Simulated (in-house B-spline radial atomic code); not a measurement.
**Mg¹⁰⁺: density, ELF and screening along the radius**

An exercise on one series of results from a longer session: the logs are not shown, and one member is left open.

Method: several methods, spin-polarised, as named in each step; spherical all-electron atom at the radial basis limit. Code: in-house B-spline radial atomic code version 1.

## The atom as given

* element: magnesium (Z = 12)
* charge: +10
* electrons: 2
* configuration: 1s2
* nucleus: point (non-relativistic runs) or finite (X2C runs)

Where spins are not typed, each open shell is filled with up spins first.

The first run:

Settings of the run:

```ini
Z = 12
electrons = 2.0
configuration = 1s2
hamiltonian = nr
method = lda,vwn
spin_polarised = True
```

The run is started by

```console
python run_scf.py task.json out
```

The settings of every run stand in task.json; they run in order.

Among the steps run: LDA (VWN5), non-rel.; PBE, non-rel.; Hartree-Fock, non-rel.; M06-2X, non-rel.; PBE0, non-rel..

One table of the session follows, with a row left open; its other results are not shown here.

The record's radial tables, every 4th point:

```
r (bohr)  4πr²n (1/bohr)  screened charge r·V (e)
 0.00697          0.5384                    11.84
  0.0112           1.256                    11.74
  0.0181           2.780                    11.59
  0.0291           5.524                    11.36
  0.0470               ?                        ?
  0.0757           12.38                    10.65
   0.122           10.86                    10.29
   0.196           5.038                    10.07
   0.316          0.8355                    10.01
```

Estimate the missing values for r (bohr) = 0.0470.

Worked estimate for «4πr²n (1/bohr)». A straight line through the neighbours (0.0291, 5.524) and (0.0757, 12.38) gives 5.524 + (12.38 − 5.524) × (0.0470 − 0.0291) / (0.0757 − 0.0291) = 8.158; a parabola fitted to 4 rows on both sides gives 9.163.

**Answer.** 4πr²n (1/bohr): 9.408; screened charge r·V (e): 11.04. In «4πr²n (1/bohr)» the line misses by -1.250 and the parabola by -0.245.

Run times: 5 timed runs behind this needed 0.04 to 0.26 s of wall time each (median 0.05 s), on one thread (processor not recorded).
